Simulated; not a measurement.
# A log of run times: single point runs on Neoverse N1 cores

Program: an electronic-structure code. No other job shared the machine, and each run was timed once from launch to exit. Hardware: an Arm Neoverse N1 node (56 of its 64 cores, memory capped at 64 GiB). Times and memory are rounded to two significant figures, and ratios are formed from the unrounded values. A row is a single run, so small differences between rows aren't established. Precision is the program's default, which can work at lower precision in parts of a run. The program fits or factors the two-electron integrals of a Gaussian basis by default. It has two schemes, and a run can build a set of factors by either or by both: the log gives each set's size, with a bound on the integrals' error for one scheme and none for the other.

```csv
system,level,atoms,basis functions,integral factors,basis,typed settings,flags,threads,SCF iterations,wall time,stage clocks,outside them,CPU time,host memory (GiB),remarks
C8H18 (alkane series),PBE0,26,202,2308 (no error bound),def2-svp,,--backend cpu --max-ram 64GiB,56,18,1.1 s,1.0 s,0.10 s,35 s,0.68,
C12H26 (alkane series),PBE0,38,298,3404 (no error bound),def2-svp,,--backend cpu --max-ram 64GiB,56,18,2.0 s,1.9 s,0.12 s,70 s,1.4,
"C4H8O, SMILES C1CCOC1",PBE,13,167,1373 (no error bound),def2-svpd,,--threads 4 --backend cpu --max-ram 64GiB,4,19,2.2 s,2.1 s,0.060 s,8.0 s,0.20,workers unbound
"C4H4S, SMILES c1ccsc1",PBE with gradient,9,94,1203 (no error bound),cc-pvdz,forces,--threads 1 --backend cpu --max-ram 64GiB,1,20,5.0 s,5.0 s,0.050 s,5.0 s,0.14,
C32H66 (alkane series),PBE0,98,778,8112 (error up to 1.6e-3 eV),def2-svp,,--backend cpu --max-ram 64GiB,56,18,19 s,19 s,0.22 s,14 min,10,
```

The stage clocks are the program's own; these runs have one, the mean-field stage. The mean-field stage is one clock over all work up to the reference state: integrals, SCF. It also holds the gradient, which the log begins ahead of the stage's close and which has no clock of its own, so its share isn't known. Outside lie the rest of start-up and exit.

SCF iterations count the mean-field evaluations that the program logged over all starts and steps, those after a first convergence included.

«workers unbound»: the program didn't bind its workers to cores in this run.

The rows are different systems and settings, so they are no series in one variable.

Problem. How long does this run take? system: C2O4 (carbon dioxide cluster); level: CAM-B3LYP; atoms: 6; basis functions: 180; integral factors: 996 (no error bound) and 186 (error up to 4.8e-5 eV); basis: cc-pvtz; flags: --threads 2 --backend cpu --max-ram 64GiB; threads: 2.

Solution. 3.3 s, in 16 SCF iterations, with 6.4 s of CPU time and 0.36 GiB of host memory. Remarks: workers unbound.
